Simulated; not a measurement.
# GaMo2: one candidate structure, part 2 of 2

Where does GaMo2 go from the start given, AlB2 type (P6/mmm, No. 191)?

DFT PBE, scalar-relativistic, plane waves, PAW.

### 4 Coarse relaxation (candidate A)

Contents of input.yaml:

```yaml
crystal:
  lattice:
    - [4.5367124834, 0.0, 0.0]
    - [-2.2683562417, 3.9289082603, 0.0]
    - [0.0, 0.0, 2.7012453557]
  atoms:
    - { symbol: Ga, position: [0.0, 0.0, 0.0] }
    - { symbol: Mo, position: [0.3333333333, 0.6666666667, 0.5] }
    - { symbol: Mo, position: [0.6666666667, 0.3333333333, 0.5] }
basis:
  ecutwfc: 420
kpoints:
  mp_grid: { grid: [6, 6, 6] }
hamiltonian:
  xc: pbe
scf:
  occupations: { method: gaussian, width: 0.1 }
  lower_state_search: "off"
output:
  forces: true
  stress: true
  eigenvalues: true
relax:
  adjacent_minimum: "off"
  f_tol: 0.04
  max_steps: 70
  cell: { stress_tol: 0.4 }
```

The run is started by

```console
dft run input.yaml --threads 1 --pin off --max-ram 2560MiB --backend cpu --events-out ev --progress --plain --runs-dir out
```

What it wrote:

```text
Warning: RAYON_NUM_THREADS=1 ignored (pool sized by the plan → 1); use --threads N
Engine: dft, aarch64-unknown-linux-gnu
Pseudopotentials: kind: paw
Pseudopotential: Ga, paw, valence charge 13, recommended cutoff 420 eV (normal), Ga.paw
Pseudopotential: Mo, paw, valence charge 14, recommended cutoff 420 eV (normal), Mo.paw
Functional definition: PBE
  parameter kappa = 0.804
  parameter beta = 0.06672455060314922
  exchange = pbe_x(kappa = kappa, mu = beta*pi^2/3)
  correlation = pbe_c(beta = beta)
Crystal: 3 atoms, lattice volume = 48.148 Å³
Basis set: ecut = 420 eV, 951 PW (Γ), exchange–correlation on 64×64×40 points (8 copies of the dense FFT grid, shifted against one another)
Bands: 25, of which v1, the nominal top of the filled ones, is band 21 counted from 1 (20 counted from 0)
Symmetry: 24 space group operations
Space group: P6/mmm (ITA 191), of the structure as read, at distance tolerance 3.6e-5 Å
k-points: 28 of 216
Non-local potential: Ga, projectors of the file, l = 0: 2, l = 1: 2, l = 2: 3, l = 3: 1
Non-local potential: Mo, projectors of the file, l = 0: 3, l = 1: 2, l = 2: 2, l = 3: 1
PAW form: soft (Blöchl's): semilocal exchange-correlation on the pseudo side does not see the compensation charge
PAW one-centre angular grid: Ga, 590 points (default); XC on 64 Gauss nodes
PAW one-centre angular grid: Mo, 590 points (default); XC on 64 Gauss nodes
Initial density: superposition of atomic densities (neutral atoms: chi_scale 0, normalization atom), corrected by the library's trained network
Initial wavefunctions: pseudopotential atomic-orbital guess
Functional: x = pbe(κ = 0.804, μ = 0.2195149727645171), c = pbe(β = 0.06672455060314922)
SCF iter   1: F=—  HF=-13694.280711 eV  |F-HF|=—  |Δ(HF+E_count)|=         —  Δρ=8.39e-3  dr2=4.17e-2  ethr=1.77e-3  ⟨swp⟩=5.1  Hψ=2806  notcnv=0
preconditioner: auto → none  [metal: Δε(μ)=0.082 eV  Ē_g=9.639 eV  σ=0.100 eV  W_gap=0.44  n_scr=8 (ndim 8)  ℏωp=26.8 eV  f_vac=0.000  D(μ)=3.00/eV (n_scr^D=32)  sad-step TF]
SCF iter   2: F=—  HF=-13694.273704 eV  |F-HF|=—  |Δ(HF+E_count)|=   7.01e-3  Δρ=4.97e-3  dr2=1.82e-2  ethr=1.02e-4  ⟨swp⟩=1.0  Hψ=925  notcnv=0
SCF iter   3: F=—  HF=-13694.267958 eV  |F-HF|=—  |Δ(HF+E_count)|=   5.75e-3  Δρ=8.53e-4  dr2=7.67e-4  ethr=4.45e-5  ⟨swp⟩=2.0  Hψ=918  notcnv=0
SCF iter   4: F=—  HF=-13694.267776 eV  |F-HF|=—  |Δ(HF+E_count)|=   1.82e-4  Δρ=2.61e-4  dr2=2.84e-5  ethr=1.87e-6  ⟨swp⟩=2.0  Hψ=909  notcnv=0
SCF iter   5: F=—  HF=-13694.267772 eV  |F-HF|=—  |Δ(HF+E_count)|=   4.61e-6  Δρ=1.03e-4  dr2=2.27e-6  ethr=6.94e-8  ⟨swp⟩=2.0  Hψ=1146  notcnv=0  defer=2
SCF iter   6: F=—  HF=-13694.267771 eV  |F-HF|=—  |Δ(HF+E_count)|=   9.60e-7  Δρ=1.89e-5  dr2=7.80e-8  ethr=2.44e-10  ⟨swp⟩=4.1  Hψ=2959  notcnv=0
SCF iter   7: F=-13694.267771 eV  HF=-13694.267771 eV  |F-HF|=3.64e-12  |Δ(HF+E_count)|=   3.77e-8  Δρ=5.32e-6  dr2=3.55e-9  ethr=1.90e-10  ⟨swp⟩=4.1  Hψ=2301  notcnv=0
SCF 1 converged in 7 iterations: F = -13694.267771 eV  dr2 = 3.55e-9
relax step   1: F+E_penalty+E_count = -13694.26777053 eV  Δ(F+E_penalty+E_count) = +0.000e0 eV  max|allowed force component| = 1.480e-16 eV/Å  Δτ_max = 0.0000 Å  P = -1.778 GPa  Ω = 48.148 Å³  (7 SCF iters, dr2 threshold 1.00e-7 eV, accepted)
Crystal: 3 atoms, lattice volume = 47.071 Å³
Basis set: ecut = 420 eV, 927 PW (Γ), exchange–correlation on 64×64×40 points (8 copies of the dense FFT grid, shifted against one another)
Initial density: handed on by an earlier stage of this run
Initial wavefunctions: those handed on with the density
iter 1 solved again at ethr=1.13e-6 eV; its pass at ethr=3.10e-3 eV (dr2=4.65e-4 eV) is discarded
SCF iter   1: F=—  HF=-13694.268449 eV  |F-HF|=—  |Δ(HF+E_count)|=         —  Δρ=1.31e-3  dr2=5.15e-4  ethr=1.13e-6  ⟨swp⟩=2.0  Hψ=4053  notcnv=0
preconditioner: auto → none  [metal: Δε(μ)=0.038 eV  Ē_g=9.688 eV  σ=0.100 eV  W_gap=0.21  n_scr=8 (ndim 8)  ℏωp=27.1 eV  f_vac=0.000  D(μ)=3.52/eV (n_scr^D=44)]
SCF iter   2: F=—  HF=-13694.268396 eV  |F-HF|=—  |Δ(HF+E_count)|=   5.32e-5  Δρ=5.58e-4  dr2=5.33e-5  ethr=1.13e-6  ⟨swp⟩=2.4  Hψ=1086  notcnv=0
SCF iter   3: F=—  HF=-13694.268413 eV  |F-HF|=—  |Δ(HF+E_count)|=   1.69e-5  Δρ=1.47e-4  dr2=3.57e-6  ethr=1.30e-7  ⟨swp⟩=2.2  Hψ=1108  notcnv=0
SCF iter   4: F=—  HF=-13694.268416 eV  |F-HF|=—  |Δ(HF+E_count)|=   2.61e-6  Δρ=4.19e-5  dr2=6.09e-7  ethr=8.71e-9  ⟨swp⟩=2.0  Hψ=1029  notcnv=0
iter 5 did not close the SCF: its close was put off for the readings that it lacked (scf_convergence_deferred on its scf_iter line)
SCF iter   5: F=-13694.268415 eV  HF=-13694.268415 eV  |F-HF|=3.55e-9  |Δ(HF+E_count)|=   3.09e-7  Δρ=1.05e-5  dr2=1.78e-8  ethr=1.48e-9  ⟨swp⟩=2.0  Hψ=1041  notcnv=0
SCF iter   6: F=-13694.268415 eV  HF=-13694.268415 eV  |F-HF|=7.28e-12  |Δ(HF+E_count)|=   7.25e-9  Δρ=1.61e-6  dr2=3.76e-10  ethr=4.33e-11  ⟨swp⟩=1.7  Hψ=2162  notcnv=0
SCF 2 converged in 6 iterations: F = -13694.268415 eV  dr2 = 3.76e-10
relax step   2: F+E_penalty+E_count = -13694.26841529 eV  Δ(F+E_penalty+E_count) = -6.448e-4 eV  max|allowed force component| = 3.701e-17 eV/Å  Δτ_max = 0.0000 Å  P = +2.358 GPa  Ω = 47.071 Å³  energy of the carried Pulay correction = +3.666e-4 eV  (6 SCF iters, dr2 threshold 3.00e-7 eV, accepted)
Crystal: 3 atoms, lattice volume = 47.621 Å³
Basis set: ecut = 420 eV, 939 PW (Γ), exchange–correlation on 64×64×40 points (8 copies of the dense FFT grid, shifted against one another)
iter 1 solved again at ethr=2.95e-7 eV; its pass at ethr=3.10e-3 eV (dr2=1.21e-4 eV) is discarded
SCF iter   1: F=—  HF=-13694.272375 eV  |F-HF|=—  |Δ(HF+E_count)|=         —  Δρ=5.39e-4  dr2=6.52e-5  ethr=2.95e-7  ⟨swp⟩=3.0  Hψ=3667  notcnv=0
preconditioner: auto → none  [metal: Δε(μ)=0.040 eV  Ē_g=9.635 eV  σ=0.100 eV  W_gap=0.22  n_scr=8 (ndim 8)  ℏωp=26.9 eV  f_vac=0.000  D(μ)=3.50/eV (n_scr^D=44)]
SCF iter   2: F=—  HF=-13694.272388 eV  |F-HF|=—  |Δ(HF+E_count)|=   1.34e-5  Δρ=2.66e-4  dr2=1.10e-5  ethr=1.59e-7  ⟨swp⟩=2.0  Hψ=793  notcnv=0
SCF iter   3: F=—  HF=-13694.272396 eV  |F-HF|=—  |Δ(HF+E_count)|=   8.05e-6  Δρ=5.15e-5  dr2=1.37e-6  ethr=2.69e-8  ⟨swp⟩=2.6  Hψ=1242  notcnv=0
iter 4 did not close the SCF: its close was put off for the readings that it lacked (scf_convergence_deferred on its scf_iter line)
SCF iter   4: F=-13694.272396 eV  HF=-13694.272396 eV  |F-HF|=3.92e-9  |Δ(HF+E_count)|=   1.36e-7  Δρ=7.80e-6  dr2=1.01e-8  ethr=3.34e-9  ⟨swp⟩=2.8  Hψ=1198  notcnv=0
iter 5 did not close the SCF: its close was put off for the readings that it lacked (scf_convergence_deferred on its scf_iter line)
SCF iter   5: F=-13694.272396 eV  HF=-13694.272396 eV  |F-HF|=6.91e-11  |Δ(HF+E_count)|=   5.98e-9  Δρ=1.22e-6  dr2=2.62e-10  ethr=2.47e-11  ⟨swp⟩=2.3  Hψ=1062  notcnv=0
SCF iter   6: F=-13694.272396 eV  HF=-13694.272396 eV  |F-HF|=9.09e-12  |Δ(HF+E_count)|=  1.09e-10  Δρ=1.38e-7  dr2=5.56e-12  ethr=1.00e-12  ⟨swp⟩=1.0  Hψ=2048  notcnv=0
SCF 3 converged in 6 iterations: F = -13694.272396 eV  dr2 = 5.56e-12
relax step   3: F+E_penalty+E_count = -13694.27239596 eV  Δ(F+E_penalty+E_count) = -3.981e-3 eV  max|allowed force component| = 3.084e-17 eV/Å  Δτ_max = 0.0000 Å  P = +0.112 GPa  Ω = 47.621 Å³  energy of the carried Pulay correction = +1.828e-4 eV  (6 SCF iters, dr2 threshold 3.00e-7 eV, accepted)
Basis set: ecut = 420 eV, 939 PW (Γ), exchange–correlation on 64×64×36 points (8 copies of the dense FFT grid, shifted against one another)
Initial wavefunctions: pseudopotential atomic-orbital guess (no wavefunctions were taken with the density)
iter 1 solved again at ethr=2.85e-8 eV; its pass at ethr=3.10e-3 eV (dr2=1.17e-5 eV) is discarded
SCF iter   1: F=—  HF=-13694.272204 eV  |F-HF|=—  |Δ(HF+E_count)|=         —  Δρ=2.49e-5  dr2=4.92e-8  ethr=2.85e-8  ⟨swp⟩=3.0  Hψ=4600  notcnv=0
preconditioner: auto → none  [metal: Δε(μ)=0.039 eV  Ē_g=9.636 eV  σ=0.100 eV  W_gap=0.22  n_scr=8 (ndim 8)  ℏωp=26.9 eV  f_vac=0.000  D(μ)=3.50/eV (n_scr^D=44)]
SCF iter   2: F=—  HF=-13694.272223 eV  |F-HF|=—  |Δ(HF+E_count)|=   1.87e-5  Δρ=1.41e-5  dr2=2.36e-8  ethr=1.20e-10  ⟨swp⟩=2.2  Hψ=1174  notcnv=0
SCF iter   3: F=—  HF=-13694.272223 eV  |F-HF|=—  |Δ(HF+E_count)|=   1.18e-8  Δρ=3.27e-6  dr2=3.07e-9  ethr=5.76e-11  ⟨swp⟩=2.0  Hψ=1016  notcnv=0
iter 4 did not close the SCF: its close was put off for the readings that it lacked (scf_convergence_deferred on its scf_iter line)
SCF iter   4: F=-13694.272223 eV  HF=-13694.272223 eV  |F-HF|=3.82e-11  |Δ(HF+E_count)|=   2.12e-9  Δρ=6.92e-7  dr2=7.81e-11  ethr=7.50e-12  ⟨swp⟩=2.0  Hψ=1052  notcnv=0
iter 5 did not close the SCF: its close was put off for the readings that it lacked (scf_convergence_deferred on its scf_iter line)
SCF iter   5: F=-13694.272223 eV  HF=-13694.272223 eV  |F-HF|=3.64e-12  |Δ(HF+E_count)|=  4.73e-11  Δρ=2.30e-7  dr2=8.19e-12  ethr=1.00e-12  ⟨swp⟩=1.0  Hψ=700  notcnv=0
SCF iter   6: F=-13694.272223 eV  HF=-13694.272223 eV  |F-HF|=9.09e-12  |Δ(HF+E_count)|=  7.28e-12  Δρ=2.25e-8  dr2=1.81e-13  ethr=1.00e-12  ⟨swp⟩=2.0  Hψ=1579  notcnv=0
SCF 4 converged in 6 iterations: F = -13694.272223 eV  dr2 = 1.81e-13
relax step   4: F+E_penalty+E_count = -13694.27222306 eV  Δ(F+E_penalty+E_count) = +1.729e-4 eV  max|allowed force component| = 3.084e-17 eV/Å  Δτ_max = 0.0000 Å  P = +0.112 GPa  Ω = 47.621 Å³  stress off target by 3.30e-1 GPa  SCF on the basis re-selected at this cell (its energy is not comparable with the rows above)  (6 SCF iters)
basis re-selected at this cell: Δ(F+E_penalty+E_count) = +1.729e-4 eV, ΔP = +0.001 GPa vs the last step (what re-selecting the basis moved, of the pressure what is left beyond the Pulay correction that the steps carried, after the strain that the cell walked since its last selection, with what the two solves' SCF thresholds leave and, on support functions, any second-order correction that the steps lacked; it is no measure of the basis error at this ecutwfc). The dense FFT grid was sized anew with the basis: this SCF ran on 32×32×18 points, the steps before it on 32×32×20, so part of this shift can come from that change (see relax.cell in the input reference). This SCF's stress stands 3.30e-1 GPa from its target on what of the cell is left free (relax.cell.stress_tol is 4.00e-1 GPa) and its largest allowed force component is 3.08e-17 eV/Å (relax.f_tol is 4.00e-2 eV/Å): within both
SCF converged after 6 iterations
Free energy (F): -13694.272223 eV
Harris-Foulkes:  -13694.272223 eV  (|F-HF|=9.09e-12)
Internal energy: -13694.254705 eV  (E = F + TS)
E sigma→0 (E₀):  -13694.263464 eV
Entropy (-TS):   -0.017518 eV (-5.839 meV/atom)
Fermi energy:    18.015494 eV
--- Per-component energies (eV) ---
  E_band       = -125.436103
  E_kinetic    = 1000.982478
  E_local      = -3276.367129  (includes V_loc(G=0)·N_el)
  E_nonlocal   = 713.994931
  E_hartree    = 1327.030657
  E_xc         = -435.977267
  E_vxc        = -516.034701  (∫ρ·V_xc dr)
  E_paw        = -8393.365499  (= ΣΔE_a)
  E_vpaw       = -702.072956  (= ΣTr[D̂ρ^β])
  E_aug_tail   = -0.000034  (compensation charges beyond the density's cutoff)
  E_ewald      = -4630.552843
  E_smearing   = -0.017518  (= −TS)
  E_closure    = 0.000000  (closes the sum)
  Σ components = -13694.272223   (vs F -13694.272223, Δ=0.00e0)
--- Forces (eV/Å), atoms counted from 1 ---
  atom   1  Ga     0.00000000     0.00000000     0.00000000
  atom   2  Mo    -0.00000000     0.00000000     0.00000000
  atom   3  Mo    -0.00000000     0.00000000     0.00000000
  max |Σ_I F_I| component: 7.40e-17 eV/Å
--- Stress (GPa, compression-positive) ---
        0.330274       0.000000       0.000000
       -0.000000       0.330274       0.000000
        0.000000       0.000000      -0.323700
  P = ⅓ Tr σ = 0.1123 GPa (1.123 kbar)
--- Band table (eV; the first three rows and the last of 28) ---
  k-point 0: bands = ["-43.0886", "-42.8155", "-17.4884", "-17.4884", "-16.6835", "-16.5837", "-16.5837", "-16.4881", "2.7159", "2.9973", "2.9973", "3.0995", "3.0995", "7.9896", "13.8534", "14.1524", "14.1524", "15.3904", "16.7144", "16.7144", "18.8617", "18.8617", "19.7725", "20.7605", "20.7605"]
  k-point 1: bands = ["-43.0525", "-42.7815", "-17.4504", "-17.4504", "-16.9892", "-16.7662", "-16.5546", "-16.5546", "2.8390", "2.9994", "2.9994", "3.0383", "3.0383", "8.6201", "14.5246", "14.5246", "14.7915", "16.2630", "16.2630", "16.7567", "17.8316", "17.8316", "19.6772", "19.6772", "20.1240"]
  k-point 2: bands = ["-42.9796", "-42.7127", "-17.5705", "-17.3736", "-17.3736", "-17.2986", "-16.4960", "-16.4960", "2.9202", "2.9202", "3.0029", "3.0029", "3.0788", "10.3958", "14.7690", "14.7690", "15.4152", "15.4152", "15.6039", "17.7010", "17.7010", "18.0578", "18.0578", "20.2444", "21.0550"]
  k-point 27: bands = ["-42.8117", "-42.8117", "-17.7015", "-17.7015", "-17.4502", "-16.9040", "-16.9040", "-16.3397", "2.8669", "2.8669", "3.0276", "3.0276", "3.1882", "11.5780", "13.5343", "14.1267", "14.1267", "16.5563", "16.5563", "18.0267", "18.3956", "18.6156", "19.6956", "19.6956", "21.9143"]
--- Relaxed structure (3 steps of the walk, 3 accepted, 1 SCFs on fresh bases) ---
  F+E_penalty+E_count = -13694.27222306 eV   max|allowed force component| = 3.084e-17 eV/Å   (the final SCF, on the basis selected at the relaxed cell)
  cell:  # Å, volume = 47.6210 Å³
    - [4.531607959079545, 8.005739014987247e-35, 0.0]
    - [-2.2658039795397724, 3.9244876125546386, 0.0]
    - [0.0, 0.0, 2.6777055889640167]
  atoms:
    - { symbol: Ga, position: [4.976531245981951e-35, 2.995634181970475e-35, 0.0] }
    - { symbol: Mo, position: [0.3333333333333333, 0.6666666666666666, 0.4999999999999999] }
    - { symbol: Mo, position: [0.6666666666666665, 0.3333333333333333, 0.4999999999999999] }
```

Wall time 10 s (1 thread of Arm Neoverse V1, shared host); peak memory 0.34 GiB.

The steps of the relaxation:

| step | E - E(step 1) (eV/cell) | largest force component (eV/Å) | pressure (GPa) | volume (Å³) |
| --- | --- | --- | --- | --- |
| 1 | 0.0000 | 0.0000 | -1.78 | 48.15 |
| 2 | -0.0006 | 0.0000 | 2.36 | 47.07 |
| 3 | -0.0046 | 0.0000 | 0.11 | 47.62 |
| 4 | -0.0045 | 0.0000 | 0.11 | 47.62 |

Step 1 is the start. Step 4 repeats the geometry before it on a plane-wave basis chosen anew for that cell, so its energy need not be comparable with the rows above.

|  | before | after | change |
| --- | --- | --- | --- |
| a (Å) | 4.537 | 4.532 | -0.1 % |
| b (Å) | 4.537 | 4.532 | -0.1 % |
| c (Å) | 2.701 | 2.678 | -0.9 % |
| volume (Å³/atom) | 16.05 | 15.87 | -1.1 % |
| shortest distance (Å) | 2.619 | 2.616 | -0.1 % |
| space group (0.01 Å) | P6/mmm | P6/mmm | same |

Forces and stress were held to the start's 24 operations: a distortion of lower symmetry was not tested.

### 5 The relaxation (candidate A)

Contents of input.yaml:

```yaml
crystal:
  lattice:
    - [4.5316079591, 0.0, 0.0]
    - [-2.2658039795, 3.9244876126, 0.0]
    - [0.0, 0.0, 2.677705589]
  atoms:
    - { symbol: Ga, position: [0.0, 0.0, 0.0] }
    - { symbol: Mo, position: [0.3333333333, 0.6666666667, 0.5] }
    - { symbol: Mo, position: [0.6666666667, 0.3333333333, 0.5] }
basis:
  ecutwfc: 420
kpoints:
  mp_grid: { grid: [12, 12, 18] }
hamiltonian:
  xc: pbe
scf:
  occupations: { method: gaussian, width: 0.1 }
output:
  forces: true
  stress: true
  eigenvalues: true
relax:
  adjacent_minimum: "off"
  f_tol: 0.01
  max_steps: 80
  cell: { stress_tol: 0.05 }
```

The run is started by

```console
dft run input.yaml --threads 1 --pin off --max-ram 2560MiB --backend cpu --events-out ev --progress --plain --runs-dir out
```

What it wrote (excerpt; [...] marks lines left out):

```text
Warning: RAYON_NUM_THREADS=1 ignored (pool sized by the plan → 1); use --threads N
[...]
Pseudopotentials: kind: paw
Pseudopotential: Ga, paw, valence charge 13, recommended cutoff 420 eV (normal), Ga.paw
Pseudopotential: Mo, paw, valence charge 14, recommended cutoff 420 eV (normal), Mo.paw
Functional definition: PBE
[...]
Crystal: 3 atoms, lattice volume = 47.621 Å³
Basis set: ecut = 420 eV, 939 PW (Γ), exchange–correlation on 64×64×36 points (8 copies of the dense FFT grid, shifted against one another)
Bands: 25, of which v1, the nominal top of the filled ones, is band 21 counted from 1 (20 counted from 0)
Symmetry: 24 space group operations
Space group: P6/mmm (ITA 191), of the structure as read, at distance tolerance 3.6e-5 Å
k-points: 190 of 2592
[...]
SCF iter   1: F=—  HF=-13694.208548 eV  |F-HF|=—  |Δ(HF+E_count)|=         —  Δρ=8.58e-3  dr2=4.12e-2  ethr=1.77e-3  ⟨swp⟩=5.1  Hψ=18889  notcnv=0
[...]
  atom   2  Mo     0.00000000     0.00000000     0.00000000
  atom   3  Mo    -0.00000000    -0.00000000     0.00000000
[...]
--- Stress (GPa, compression-positive) ---
        0.006832       0.000000       0.000000
        0.000000       0.006832       0.000000
        0.000000       0.000000       0.033838
  P = ⅓ Tr σ = 0.0158 GPa (0.158 kbar)
--- Band table (eV; the first three rows and the last of 190) ---
[... band rows left out ...]
[...]
--- Relaxed structure (3 steps of the walk, 3 accepted, 1 SCFs on fresh bases) ---
  F+E_penalty+E_count = -13694.19891738 eV   max|allowed force component| = 2.035e-16 eV/Å   (the final SCF, on the basis selected at the relaxed cell)
  cell:  # Å, volume = 47.7027 Å³
    - [4.55036120896726, -2.89871078383579e-11, 0.0]
    - [-2.2751806044585265, 3.940728403375411, 0.0]
    - [0.0, 0.0, 2.660239357552944]
  atoms:
    - { symbol: Ga, position: [-3.3420761051796735e-35, -5.4527428081463395e-36, 0.0] }
    - { symbol: Mo, position: [0.3333333333333333, 0.6666666666666665, 0.5] }
    - { symbol: Mo, position: [0.6666666666666666, 0.3333333333333333, 0.5] }
```

Run time: 63 s. Hardware: 1 thread of Arm Neoverse V1, shared host; peak memory 0.47 GiB.

Step by step:

| step | energy from step 1 (eV/cell) | largest force component (eV/Å) | pressure (GPa) | volume (Å³) |
| --- | --- | --- | --- | --- |
| 1 | 0.0000 | 0.0000 | 0.52 | 47.62 |
| 2 | -0.0013 | 0.0000 | -0.92 | 47.95 |
| 3 | -0.0021 | 0.0000 | 0.02 | 47.70 |
| 4 | -0.0021 | 0.0000 | 0.02 | 47.70 |

Step 1 is the start. Step 4 repeats the geometry before it on a plane-wave basis chosen anew for that cell, so its energy need not be comparable with the rows above.

|  | before | after | change |
| --- | --- | --- | --- |
| a (Å) | 4.532 | 4.550 | +0.4 % |
| b (Å) | 4.532 | 4.550 | +0.4 % |
| c (Å) | 2.678 | 2.660 | -0.7 % |
| volume (Å³/atom) | 15.87 | 15.90 | +0.2 % |
| shortest distance (Å) | 2.616 | 2.627 | +0.4 % |
| space group (0.01 Å) | P6/mmm | P6/mmm | same |

Forces and stress were held to the start's 24 operations: a distortion of lower symmetry was not tested.

### 6 Changing settings: occupations.width 0.025

input.yaml: that of step 5 with these lines changed.

```diff
@@ -16,7 +16,7 @@
 scf:
-  occupations: { method: gaussian, width: 0.1 }
+  occupations: { method: gaussian, width: 0.025 }
 output:
   forces: true
+  eigenvalues: true
   stress: true
-  eigenvalues: true
 relax:
```

The run is started by

```console
dft run input.yaml --threads 1 --pin off --max-ram 2560MiB --backend cpu --events-out ev --progress --plain --runs-dir out
```

What it wrote (excerpt; [...] marks lines left out):

```text
Warning: RAYON_NUM_THREADS=1 ignored (pool sized by the plan → 1); use --threads N
[...]
Pseudopotentials: kind: paw
Pseudopotential: Ga, paw, valence charge 13, recommended cutoff 420 eV (normal), Ga.paw
Pseudopotential: Mo, paw, valence charge 14, recommended cutoff 420 eV (normal), Mo.paw
Functional definition: PBE
[...]
Crystal: 3 atoms, lattice volume = 47.621 Å³
Basis set: ecut = 420 eV, 939 PW (Γ), exchange–correlation on 64×64×36 points (8 copies of the dense FFT grid, shifted against one another)
Bands: 25, of which v1, the nominal top of the filled ones, is band 21 counted from 1 (20 counted from 0)
Symmetry: 24 space group operations
Space group: P6/mmm (ITA 191), of the structure as read, at distance tolerance 3.6e-5 Å
k-points: 190 of 2592
[...]
SCF iter   1: F=—  HF=-13694.201343 eV  |F-HF|=—  |Δ(HF+E_count)|=         —  Δρ=8.93e-3  dr2=4.38e-2  ethr=1.77e-3  ⟨swp⟩=5.9  Hψ=19466  notcnv=0
[...]
  atom   2  Mo    -0.00000000    -0.00000000    -0.00000000
  atom   3  Mo     0.00000000     0.00000000     0.00000000
[...]
--- Stress (GPa, compression-positive) ---
        0.008069       0.000000      -0.000000
        0.000000       0.008069      -0.000000
       -0.000000      -0.000000      -0.018390
  P = ⅓ Tr σ = -0.0008 GPa (-0.008 kbar)
--- Band table (eV; the first three rows and the last of 190) ---
[... band rows left out ...]
[...]
--- Relaxed structure (4 steps of the walk, 4 accepted, 1 SCFs on fresh bases) ---
  F+E_penalty+E_count = -13694.19007213 eV   max|allowed force component| = 1.357e-16 eV/Å   (the final SCF, on the basis selected at the relaxed cell)
  cell:  # Å, volume = 47.7194 Å³
    - [4.546013464330489, -2.8959411543633363e-11, 0.0]
    - [-2.273006732140165, 3.936963146070786, 0.0]
    - [0.0, 0.0, 2.666262960117023]
  atoms:
    - { symbol: Ga, position: [6.030346308433894e-36, -8.008715999059515e-36, 0.0] }
    - { symbol: Mo, position: [0.33333333333333326, 0.6666666666666666, 0.5] }
    - { symbol: Mo, position: [0.6666666666666665, 0.33333333333333326, 0.5] }
```

Run time: 75 s. Hardware: 1 thread of Arm Neoverse V1, shared host; peak memory 0.47 GiB.

| run | ending | energy change | pressure (GPa) | gap (eV) | force (eV/Å) | cycles | time |
| --- | --- | --- | --- | --- | --- | --- | --- |
| step 5 | converged | 0 | 0.0 | 0.00 | 0.00 | - | 63 s |
| variant | converged | +0.4 meV/atom (σ→0) | 0.0 | 0.00 | 0.00 | - | 75 s |

Changing the smearing hardly moves the energy: +0.4 meV/atom.

### 7 Results

The summary covers parts 1 to 2.

Formation energies count from the elements, computed with the same settings in runs not shown here.

Rows marked E are candidates relaxed earlier by the same steps.

```
candidate                          start  space group at the end  atoms  volume (Å³/atom)  energy above the lowest (meV/atom)  gap on the mesh (eV)  formation energy (eV/atom)
       E1  marcasite type (Pnnm, No. 58)                    Immm      3             15.92                                 0.0                  0.00                      +0.133
        A    AlB2 type (P6/mmm, No. 191)                  P6/mmm      3             15.90                               159.1                  0.00                      +0.292
```

What this shows: The lowest is E1, in Immm; A follows 159 meV/atom higher. Other structures, not tried here, may lie lower. The lowest formation energy here, +0.13 eV/atom, is positive, so the elements lie lower than the structures tried; another structure of the compound can lie lower.
